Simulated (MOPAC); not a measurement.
# InClF (SMILES [F][In][Cl]) at PM7 (COSMO dichloromethane)

Aim: the adiabatic ionisation energy of InClF at PM7 (COSMO dichloromethane), from 2 runs. Input form: an ASE script.

The results are computed with MOPAC 23.2.5.

7 further runs of the same task are left out: 1 that didn't finish, 6 set aside as unsound or not needed.

### Step 1. Starting point

InClF has 3 atoms, charge 0, and is taken as a doublet. As SMILES, `[F][In][Cl]`. Geometry: a GFN2-xTB relaxation, a rough one for these elements and not checked as a minimum. The run starts from this shape.

Bond lengths: F1–In2 2.083 Å, In2–Cl3 2.427 Å. Angles: F1–In2–Cl3 118.3°.

### Step 2. A geometry optimisation at PM7 (COSMO dichloromethane)

mol.xyz

```xyz
3

F     -0.131010     1.901240     0.125990
In    -0.679760    -0.044680    -0.374300
Cl     0.810770    -1.856560     0.248320
```

calc.py

```python
from ase.calculators.mopac import MOPAC
from ase.optimize import BFGS
from ase.io import read

molecule = read("mol.xyz")
pm = MOPAC(label="job", method="PM7", task="1SCF GRADIENTS EPS=8.93 AUX(PRECISION=6) THREADS=1 UHF DOUBLET", charge=0)
molecule.calc = pm
opt = BFGS(molecule, trajectory="opt.traj")
done = opt.run(fmax=0.05, steps=80)
print("converged:", done)
epot = molecule.get_potential_energy()
print(f"heat of formation: {epot:.6f} eV")
print("heat of formation (kcal/mol): %.4f" % (pm.get_final_heat_of_formation() / 0.0433641153))
print("final positions (A):")
for atom in molecule:
    print(f"{atom.symbol:2s} {atom.x:11.6f} {atom.y:11.6f} {atom.z:11.6f}")
```

Run with:

```bash
$ export ASE_MOPAC_COMMAND="mopac PREFIX.mop > /dev/null 2>&1"
$ python calc.py
```

The program printed:

```text
Step          Energy          fmax
BFGS:    0        -3.849349        2.356245
BFGS:    1        -3.975574        1.620593
BFGS:    2        -4.061022        0.994732
BFGS:    3        -4.073994        0.273602
BFGS:    4        -4.075895        0.181253
BFGS:    5        -4.076862        0.086988
BFGS:    6        -4.074216        0.092628
BFGS:    7        -4.073071        0.197114
BFGS:    8        -4.078901        0.197569
BFGS:    9        -4.077772        0.087277
BFGS:   10        -4.078000        0.014709
converged: True
heat of formation: -4.078000 eV
heat of formation (kcal/mol): -94.0409
final positions (A):
F    -0.102676    1.755996    0.133556
In   -0.690429    0.003220   -0.389291
Cl    0.793105   -1.759216    0.255745
```

The calculator wrote job.mop:

```
PM7 1SCF GRADIENTS EPS=8.93 AUX(PRECISION=6) THREADS=1 UHF DOUBLET DISP RELSCF=0.0001 
Title: ASE calculation

 F  -0.10267625042966835 1 1.7559960084270037 1 0.13355606262019593 1
 In -0.690428603867003 1 0.003220315235454474 1 -0.3892912509444566 1
 Cl 0.7931048835267897 1 -1.7592163860556764 1 0.2557451897388439 1
```

Run time: 2.2 s. Hardware: 1 thread of Arm Neoverse N1, shared host.

Step by step:

```csv
step,energy from the first frame kept (eV),largest force (eV/Å)
0,0.0000,2.3562
1,-0.1262,1.6206
2,-0.2117,0.9947
3,-0.2246,0.2736
4,-0.2265,0.1813
5,-0.2275,0.0870
6,-0.2249,0.0926
7,-0.2237,0.1971
8,-0.2296,0.1976
9,-0.2284,0.0873
10,-0.2287,0.0147
```

After the run. Bond lengths: F1–In2 1.921 Å, In2–Cl3 2.392 Å. Angles: F1–In2–Cl3 114.1°.

### Step 3. The singlet cation at the same level

mopac_ase.py

```python
from ase.calculators.mopac import MOPAC
from ase.optimize import BFGS
from ase import Atoms

atoms = Atoms(
    ['F', 'In', 'Cl'],
    positions=[
        [-0.131010, 1.901240, 0.125990],
        [-0.679760, -0.044680, -0.374300],
        [0.810770, -1.856560, 0.248320],
    ],
)
mopac = MOPAC(label="job", method="PM7", task="1SCF GRADIENTS EPS=8.93 AUX(PRECISION=9) THREADS=1", charge=1)
atoms.calc = mopac
opt = BFGS(atoms, trajectory="opt.traj")
done = opt.run(fmax=0.05, steps=80)
print("converged:", done)
e = atoms.get_potential_energy()
print("energy / eV: %.6f" % e)
print("heat of formation (kcal/mol): %.4f" % (mopac.get_final_heat_of_formation() / 0.0433641153))
print("final positions (A):")
for atom in atoms:
    print(f"{atom.symbol:2s} {atom.x:11.6f} {atom.y:11.6f} {atom.z:11.6f}")
```

Run with:

```bash
$ export ASE_MOPAC_COMMAND="mopac PREFIX.mop > /dev/null 2>&1"
$ python mopac_ase.py
```

The program printed:

```text
Step          Energy          fmax
BFGS:    0         3.606447        2.739608
BFGS:    1         3.417982        1.903336
BFGS:    2         3.256325        1.091810
BFGS:    3         3.239970        0.280063
BFGS:    4         3.238603        0.153983
BFGS:    5         3.237847        0.169417
BFGS:    6         3.242441        0.225414
BFGS:    7         3.245469        0.314897
BFGS:    8         3.231275        0.422389
BFGS:    9         3.220864        0.264422
BFGS:   10         3.219327        0.057205
BFGS:   11         3.219335        0.015437
converged: True
energy / eV: 3.219335
heat of formation (kcal/mol): 74.2396
final positions (A):
F    -0.073691    1.697189    0.148913
In   -0.701361   -0.018775   -0.401347
Cl    0.775052   -1.678414    0.252444
```

The calculator wrote job.mop:

```
PM7 1SCF GRADIENTS EPS=8.93 AUX(PRECISION=9) THREADS=1 DISP RELSCF=0.0001 CHARGE=1 
Title: ASE calculation

 F  -0.07369109759847062 1 1.6971889448472166 1 0.14891343487526584 1
 In -0.7013608884173681 1 -0.018775267558646027 1 -0.4013470668688021 1
 Cl 0.7750520009922802 1 -1.678413691646363 1 0.25244364268575514 1
```

Wall time 1.4 s (1 thread of Arm Neoverse N1, shared host).

Steps, from the record of the run:

```
step  energy from the first frame kept (eV)  largest force (eV/Å)
   0                                 0.0000                2.7396
   1                                -0.1885                1.9033
   2                                -0.3501                1.0918
   3                                -0.3665                0.2801
   4                                -0.3678                0.1540
   5                                -0.3686                0.1694
   6                                -0.3640                0.2254
   7                                -0.3610                0.3149
   8                                -0.3752                0.4224
   9                                -0.3856                0.2644
  10                                -0.3871                0.0572
  11                                -0.3871                0.0154
```

After the run. Bond lengths: F1–In2 1.908 Å, In2–Cl3 2.316 Å. Angles: F1–In2–Cl3 110.7°.

### Step 4. What came out

At PM7 (COSMO dichloromethane):

| quantity | value |
| --- | --- |
| doublet InClF: total energy at the end | -29.00968 Eh |
| doublet InClF: dipole moment | 3.75 D |
| doublet InClF: HOMO energy (over α and β) | -11.15 eV |
| doublet InClF: dispersion energy | -0.34 kJ/mol |
| doublet InClF: heat of formation | -94.0 kcal/mol |
| doublet InClF: ⟨S²⟩ | 0.763 |
| singlet cation: total energy at the end | -28.74153 Eh |
| singlet cation: HOMO energy | -12.36 eV |
| singlet cation: LUMO energy | -2.88 eV |
| singlet cation: HOMO–LUMO gap | 9.49 eV |
| singlet cation: dispersion energy | -0.27 kJ/mol |
| singlet cation: heat of formation | 74.2 kcal/mol |
| adiabatic ionisation energy (to the singlet cation, no zero-point term) | 7.297 eV |

In words: The adiabatic ionisation energy (to the singlet cation, no zero-point term) is 7.30 eV (704 kJ/mol). The optimisation (doublet InClF) took 10 steps and changed the energy by -0.229 eV. The optimisation (singlet cation) took 11 steps and changed the energy by -0.387 eV.
